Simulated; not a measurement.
# CHBBrCuF: the cost of one run

Computed with an electronic-structure code. Level: RKS PBE-D4/def2-SVP.

### 1 The starting structure

5 atoms, charge 0, spin multiplicity 1.

Atoms are counted from 1 here; the program's logs count them from 0.

Bond lengths: F1–B2 1.292 Å, B2–C3 1.399 Å, C3–Br4 1.920 Å, C3–H5 1.096 Å. Angles: F1–B2–C3 178.1°, B2–C3–Br4 113.8°, B2–C3–H5 130.0°, Br4–C3–H5 116.2°.

As a file:

```xyz
5
CHBBrF
F    -1.49074   -1.29107    0.91363
B    -0.69612   -0.42967    0.36912
C     0.19681    0.47113   -0.22039
Br    1.94041   -0.26609   -0.54329
H     0.04964    1.51571   -0.51907
```

This geometry comes from a loose relaxation at PBE in a small basis, which is not shown.

### 4 Plan of the scan

The probe is moved over the molecule's main plane (x and y are the axes of that plane, centred on the molecule).

- x of the probe's Cu atom: 15 values from −5.53 to 5.53 Å
- y of the probe's Cu atom: 13 values from −4.74 to 4.74 Å

Nothing else is relaxed (molecule and probe rigid). Energies count from molecule and probe far apart, each relaxed in its own basis (no counterpoise correction). Points are written as (first, second).

The probe Cu+ moves over a plane: the molecule's main plane. The molecule is turned into the frame of its main axes, as the inputs below show.

(The set-up runs are not shown.)

### 5 The run at (0.79 Å, −1.58 Å)

File input.yaml:

```yaml
crystal:
  periodic: [false, false, false]
  atoms:
    - { symbol: F, position_ang: [1.861071, -0.402102, 4.0e-06] }
    - { symbol: B, position_ang: [0.704551, 0.174741, -8.0e-06] }
    - { symbol: C, position_ang: [-0.568036, 0.755063, 4.0e-06] }
    - { symbol: Br, position_ang: [-1.997587, -0.527702, 0.0] }
    - { symbol: H, position_ang: [-0.86456, 1.810464, 1.7e-05] }
    - { symbol: Cu, position_ang: [0.79, -1.58, 0.0] }
total_charge: 1
basis:
  gaussian: { orbitals: def2-SVP }
hamiltonian:
  xc: pbe
  dispersion: d4
output:
  forces: true
```

Launch:

```bash
> dft run input.yaml --threads 1 --pin off --max-ram 2560MiB --backend cpu --events-out ev --progress --plain --runs-dir out
```

**Question.** How long does this run take on 1 thread of Intel Xeon Platinum 8488C (Sapphire Rapids), shared host, and how much memory does it need?

About 3.2 s, with a peak of 0.17 GiB.
